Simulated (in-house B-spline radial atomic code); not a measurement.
**Rf⁵⁰⁺: excited configurations in jj coupling**

Aim: the energies of several excited configurations of Rf⁵⁰⁺ above a reference configuration, each from its own self-consistent run.

The numbers are computed with in-house B-spline radial atomic code version 1 (Dirac-Hartree-Fock, average of configuration, Fermi nucleus, basis-set limit), except any that are marked as measured or tabulated.

**1. The system**

* element: rutherfordium (Z = 104)
* charge: +50
* electrons: 54
* configuration: 1s2 2s2 2p6 3s2 3p6 3d10 4s2 4p6 4d10 4f-6 4f+2
* Hamiltonian: Dirac-Coulomb
* nucleus: Fermi, rms radius 5.953 fm

In configurations, a minus sign after the shell means j = l − 1/2 and a plus sign j = l + 1/2; the count of electrons follows.

The configuration is taken from the isoelectronic series, and need not be the lowest at this charge.

Input settings:

```ini
Z = 104
electrons = 54.0
configuration = 1s2 2s2 2p6 3s2 3p6 3d10 4s2 4p6 4d10 4f-6 4f+2
hamiltonian = dirac
method = hf
spin_polarised = False
nucleus = fermi
rms_radius = 5.953235317554127
mass_number = 267
atomic_mass = 267.121787
speed_of_light = 137.035999084
```

The reference is known from an earlier run: -37080.145445 hartree in all. Up to eight levels, counted from the top:

```
orbital  occupation  energy (eV)  <r> (bohr)
  3d5/2           6     -7270.21      0.1201
  4s1/2           2     -4354.12      0.2539
  4p1/2           2     -4147.25      0.2495
  4p3/2           4     -3612.00      0.2834
  4d3/2           4     -3295.32      0.2727
  4d5/2           6     -3181.83      0.2826
  4f5/2           6     -2792.20      0.2571
  4f7/2           2     -2756.39      0.2615
```

**2. 1s2 2s2 2p6 3s2 3p6 3d10 4s2 4p6 4d10 4f-5 4f+2 6p+1**

The settings differ from step 1 so:

```diff
@@ -2,3 +2,3 @@
 electrons = 54.0
-configuration = 1s2 2s2 2p6 3s2 3p6 3d10 4s2 4p6 4d10 4f-6 4f+2
+configuration = 1s2 2s2 2p6 3s2 3p6 3d10 4s2 4p6 4d10 4f-5 4f+2 6p+1
 hamiltonian = dirac
```

From the run's result record (rounded, not every field):

```text
{
  "status": "converged",
  "scf [iteration, energy, orbital gradient]": [
    [1, -36863.4984143, 8.47],
    [2, -37017.4798887, 1.54],
    [3, -37024.2624435, 0.609],
    [4, -37025.3034394, 0.242],
    [5, -37025.4788797, 0.054],
    [6, -37025.4885005, 0.00108],
    [7, -37025.4885032, 1.36e-05],
    [8, -37025.4885032, 5.03e-07]
  ],
  "energy [hartree]": {"total": -37025.4885032, "kinetic": 49541.1084853, "nuclear": -94586.9154416, "coulomb": 8505.93543263, "exact_exchange": -485.616979512},
  "breit [hartree]": {"gaunt": 65.13234, "retardation": -6.66623, "frequency_dependence": -1.814868},
  "qed [hartree]": {"self_energy": 59.10762, "uehling": -18.19328, "wichmann_kroll": 1.093473},
  "recoil [hartree]": 0.04108103,
  "total_with_corrections [hartree]": -36926.7883616,
  "orbitals [hartree, bohr; first row names the columns]": [
    ["name", "occ", "eps", "<r>"],
    ["1s1/2", 2.0, -5894.5635, 0.011244],
    ["2s1/2", 2.0, -1232.51, 0.046227],
    ["2p1/2", 2.0, -1196.1519, 0.036671],
    ["2p3/2", 4.0, -931.48696, 0.048633],
    ["3s1/2", 2.0, -387.48726, 0.12082],
    ["3p1/2", 2.0, -370.94031, 0.11262],
    ["3p3/2", 4.0, -306.66821, 0.13336],
    ["3d3/2", 4.0, -281.69204, 0.11436],
    ["3d5/2", 6.0, -269.4217, 0.12005],
    ["4s1/2", 2.0, -161.72595, 0.25319],
    ["4p1/2", 2.0, -154.0692, 0.24876],
    ["4p3/2", 4.0, -134.32735, 0.28223],
    ["4d3/2", 4.0, -122.58552, 0.27154],
    ["4d5/2", 6.0, -118.52855, 0.28116],
    ["4f5/2", 5.0, -104.32074, 0.25534],
    ["4f7/2", 2.0, -103.0484, 0.25964],
    ["6p3/2", 1.0, -47.83138, 0.78673]
  ],
  "sum_r [bohr^k]": {"-1": 909.9134, "1": 10.04944, "2": 3.073},
  "energy_minus_base [hartree]": 54.6569414,
  "energy_minus_base_with_corrections [hartree]": 54.6452604
}
```

Run time: 0.72 s. Hardware: 1 thread, shared host.

energy_minus_base is the energy less that of the reference run.

**3. Run with 1s2 2s2 2p6 3s2 3p6 3d10 4s2 4p6 4d10 4f+7 6g-1**

The settings differ from step 2 so:

```diff
@@ -2,3 +2,3 @@
 electrons = 54.0
-configuration = 1s2 2s2 2p6 3s2 3p6 3d10 4s2 4p6 4d10 4f-5 4f+2 6p+1
+configuration = 1s2 2s2 2p6 3s2 3p6 3d10 4s2 4p6 4d10 4f+7 6g-1
 hamiltonian = dirac
```

Results of the run:

```text
{
  "status": "converged",
  "scf [iteration, energy, orbital gradient]": [
    [1, -36848.6547481, 8.42],
    [2, -37002.8208139, 1.54],
    [3, -37009.164215, 0.619],
    [4, -37010.1513387, 0.248],
    [5, -37010.3217817, 0.0525],
    [6, -37010.3304732, 0.001],
    [7, -37010.3304754, 1.19e-05],
    [8, -37010.3304754, 5.43e-07]
  ],
  "energy [hartree]": {"total": -37010.3304754, "kinetic": 49514.0560798, "nuclear": -94531.8361894, "coulomb": 8496.04813482, "exact_exchange": -488.598500631},
  "breit [hartree]": {"gaunt": 64.96812, "retardation": -6.656745, "frequency_dependence": -1.812472},
  "qed [hartree]": {"self_energy": 59.11865, "uehling": -18.19411, "wichmann_kroll": 1.093513},
  "recoil [hartree]": 0.04110999,
  "total_with_corrections [hartree]": -36911.7723989,
  "orbitals [hartree, bohr; first row names the columns]": [
    ["name", "occ", "eps", "<r>"],
    ["1s1/2", 2.0, -5895.0868, 0.011244],
    ["2s1/2", 2.0, -1232.972, 0.046226],
    ["2p1/2", 2.0, -1196.6253, 0.036669],
    ["2p3/2", 4.0, -931.95092, 0.048633],
    ["3s1/2", 2.0, -387.79668, 0.12079],
    ["3p1/2", 2.0, -370.97034, 0.1125],
    ["3p3/2", 4.0, -307.14607, 0.13338],
    ["3d3/2", 4.0, -281.4119, 0.11404],
    ["3d5/2", 6.0, -270.16967, 0.12019],
    ["4s1/2", 2.0, -161.82285, 0.2531],
    ["4p1/2", 2.0, -153.71885, 0.24878],
    ["4p3/2", 4.0, -134.58485, 0.28198],
    ["4d3/2", 4.0, -121.89536, 0.27202],
    ["4d5/2", 6.0, -119.11591, 0.28049],
    ["4f7/2", 7.0, -103.36961, 0.25916],
    ["6g7/2", 1.0, -37.638109, 0.81015]
  ],
  "sum_r [bohr^k]": {"-1": 909.3838, "1": 10.08712, "2": 3.134592},
  "energy_minus_base [hartree]": 69.8149692,
  "energy_minus_base_with_corrections [hartree]": 69.6612231
}
```

Run time: 0.67 s. Hardware: 1 thread, shared host.

**4. Run with 1s2 2s2 2p6 3s2 3p6 3d10 4s2 4p6 4d-4 4d+5 4f+8 6f+1**

The settings differ from step 3 so:

```diff
@@ -2,3 +2,3 @@
 electrons = 54.0
-configuration = 1s2 2s2 2p6 3s2 3p6 3d10 4s2 4p6 4d10 4f+7 6g-1
+configuration = 1s2 2s2 2p6 3s2 3p6 3d10 4s2 4p6 4d-4 4d+5 4f+8 6f+1
 hamiltonian = dirac
```

Results of the run:

```text
{
  "status": "converged",
  "scf [iteration, energy, orbital gradient]": [
    [1, -36830.5974197, 8.79],
    [2, -36988.6381042, 1.86],
    [3, -36996.06017, 0.714],
    [4, -36997.1889862, 0.275],
    [5, -36997.3753113, 0.0632],
    [6, -36997.3861915, 0.00119],
    [7, -36997.3861947, 8.46e-06],
    [8, -36997.3861947, 3.34e-07]
  ],
  "energy [hartree]": {"total": -36997.3861947, "kinetic": 49498.6740427, "nuclear": -94508.3898273, "coulomb": 8500.36219324, "exact_exchange": -488.032603366},
  "breit [hartree]": {"gaunt": 64.89597, "retardation": -6.645651, "frequency_dependence": -1.810506},
  "qed [hartree]": {"self_energy": 59.11352, "uehling": -18.19466, "wichmann_kroll": 1.093545},
  "recoil [hartree]": 0.04104835,
  "total_with_corrections [hartree]": -36898.8929285,
  "orbitals [hartree, bohr; first row names the columns]": [
    ["name", "occ", "eps", "<r>"],
    ["1s1/2", 2.0, -5895.3171, 0.011244],
    ["2s1/2", 2.0, -1233.0757, 0.046221],
    ["2p1/2", 2.0, -1196.7955, 0.036665],
    ["2p3/2", 4.0, -932.01463, 0.048625],
    ["3s1/2", 2.0, -387.60208, 0.12078],
    ["3p1/2", 2.0, -370.78011, 0.11247],
    ["3p3/2", 4.0, -306.97054, 0.13337],
    ["3d3/2", 4.0, -281.22938, 0.114],
    ["3d5/2", 6.0, -270.01158, 0.12034],
    ["4s1/2", 2.0, -161.6587, 0.25321],
    ["4p1/2", 2.0, -153.58518, 0.24891],
    ["4p3/2", 4.0, -134.39696, 0.2822],
    ["4d3/2", 4.0, -121.79051, 0.27223],
    ["4d5/2", 5.0, -119.12567, 0.2805],
    ["4f7/2", 8.0, -103.1813, 0.25942],
    ["6f7/2", 1.0, -40.671497, 0.82478]
  ],
  "sum_r [bohr^k]": {"-1": 909.1584, "1": 10.08537, "2": 3.149762},
  "energy_minus_base [hartree]": 82.7592499,
  "energy_minus_base_with_corrections [hartree]": 82.5406935
}
```

Run time: 0.69 s. Hardware: 1 thread, shared host.

Radial density 4πr²n(r) and radial functions P(r) = rR(r):

```
r (bohr)      4πr²n    4d5/2    6f7/2
 0.00121      56.70   0.0001   0.0000
 0.00183      86.07   0.0004   0.0000
 0.00275      121.4   0.0011   0.0000
 0.00414      155.6   0.0035   0.0000
 0.00623      174.5   0.0108   0.0001
 0.00938      167.2   0.0318   0.0004
  0.0141      150.1   0.0885   0.0016
  0.0213      166.5   0.2302   0.0070
  0.0320      204.4   0.5234   0.0268
  0.0482      184.1   0.9893   0.0917
  0.0726      174.6   1.3593   0.2624
   0.109      196.0   0.9266   0.5676
   0.165      119.9  -0.7251   0.7713
   0.248      124.4  -2.1045   0.2272
   0.373      50.68  -1.5481  -0.8640
   0.562      2.538  -0.3647  -0.2400
   0.846      1.858  -0.0186   1.3603
    1.27     0.3440  -0.0001   0.5863
    1.92  0.0005721   0.0000   0.0239
    2.89  1.024e-09   0.0000   0.0000
```

Clear maxima of the radial density (full grid of the record): 0.0062, 0.032, 0.089, 0.25, 0.85 bohr.

X-ray form factor of the spherical density:

```
sinθ/λ (1/Å)  f (electrons)
           0         54.000
         0.1         53.770
         0.2         53.098
         0.3         52.040
         0.4         50.667
         0.6         47.270
         0.8         43.345
           1         39.130
         1.4         30.707
         1.8         23.836
         2.5         16.865
           4         10.896
           6          6.309
```

**5. 1s2 2s2 2p6 3s2 3p6 3d10 4s2 4p6 4d10 4f-3 4f+4 6d+1**

The settings differ from step 4 so:

```diff
@@ -2,3 +2,3 @@
 electrons = 54.0
-configuration = 1s2 2s2 2p6 3s2 3p6 3d10 4s2 4p6 4d-4 4d+5 4f+8 6f+1
+configuration = 1s2 2s2 2p6 3s2 3p6 3d10 4s2 4p6 4d10 4f-3 4f+4 6d+1
 hamiltonian = dirac
```

Results of the run:

```text
{
  "status": "converged",
  "scf [iteration, energy, orbital gradient]": [
    [1, -36858.0262635, 8.41],
    [2, -37011.165601, 1.58],
    [3, -37018.304614, 0.606],
    [4, -37019.3889902, 0.238],
    [5, -37019.5680483, 0.055],
    [6, -37019.5784685, 0.0012],
    [7, -37019.5784719, 9.18e-06],
    [8, -37019.5784719, 1.33e-07]
  ],
  "energy [hartree]": {"total": -37019.5784719, "kinetic": 49529.3794764, "nuclear": -94563.8502351, "coulomb": 8497.76668568, "exact_exchange": -482.874398824},
  "breit [hartree]": {"gaunt": 65.03916, "retardation": -6.662413, "frequency_dependence": -1.811034},
  "qed [hartree]": {"self_energy": 59.10798, "uehling": -18.19344, "wichmann_kroll": 1.093472},
  "recoil [hartree]": 0.04106442,
  "total_with_corrections [hartree]": -36920.9636859,
  "orbitals [hartree, bohr; first row names the columns]": [
    ["name", "occ", "eps", "<r>"],
    ["1s1/2", 2.0, -5894.7704, 0.011244],
    ["2s1/2", 2.0, -1232.6687, 0.046227],
    ["2p1/2", 2.0, -1196.3163, 0.03667],
    ["2p3/2", 4.0, -931.64838, 0.048634],
    ["3s1/2", 2.0, -387.61176, 0.12081],
    ["3p1/2", 2.0, -370.9511, 0.11257],
    ["3p3/2", 4.0, -306.86385, 0.13338],
    ["3d3/2", 4.0, -281.57497, 0.11424],
    ["3d5/2", 6.0, -269.72665, 0.12011],
    ["4s1/2", 2.0, -161.79159, 0.25317],
    ["4p1/2", 2.0, -153.95485, 0.24878],
    ["4p3/2", 4.0, -134.45665, 0.28216],
    ["4d3/2", 4.0, -122.33284, 0.27174],
    ["4d5/2", 6.0, -118.80192, 0.28087],
    ["4f5/2", 3.0, -104.26941, 0.25534],
    ["4f7/2", 4.0, -103.21148, 0.25945],
    ["6d5/2", 1.0, -44.224356, 0.81322]
  ],
  "sum_r [bohr^k]": {"-1": 909.6916, "1": 10.08246, "2": 3.128305},
  "energy_minus_base [hartree]": 60.5669726,
  "energy_minus_base_with_corrections [hartree]": 60.4699361
}
```

Wall time 0.76 s (1 thread, shared host).

**6. All configurations in order**

| net move | configuration | energy above the reference (eV) | with Breit, QED, recoil (eV) | largest <r> (bohr) |
| --- | --- | --- | --- | --- |
| 4f5/2 → 6p3/2 | 1s2 2s2 2p6 3s2 3p6 3d10 4s2 4p6 4d10 4f-5 4f+2 6p+1 | 1487.29 | 1486.97 | 0.787 |
| 3×4f5/2 → 2×4f7/2, 6d5/2 | 1s2 2s2 2p6 3s2 3p6 3d10 4s2 4p6 4d10 4f-3 4f+4 6d+1 | 1648.11 | 1645.47 | 0.813 |
| 6×4f5/2 → 5×4f7/2, 6g7/2 | 1s2 2s2 2p6 3s2 3p6 3d10 4s2 4p6 4d10 4f+7 6g-1 | 1899.76 | 1895.58 | 0.810 |
| 4d5/2, 6×4f5/2 → 6×4f7/2, 6f7/2 | 1s2 2s2 2p6 3s2 3p6 3d10 4s2 4p6 4d-4 4d+5 4f+8 6f+1 | 2251.99 | 2246.05 | 0.825 |

The energies run from 1487.29 eV (4f5/2 → 6p3/2) to 2251.99 eV (4d5/2, 6×4f5/2 → 6×4f7/2, 6f7/2). These are averages over configurations, without correlation, not spectroscopic levels.
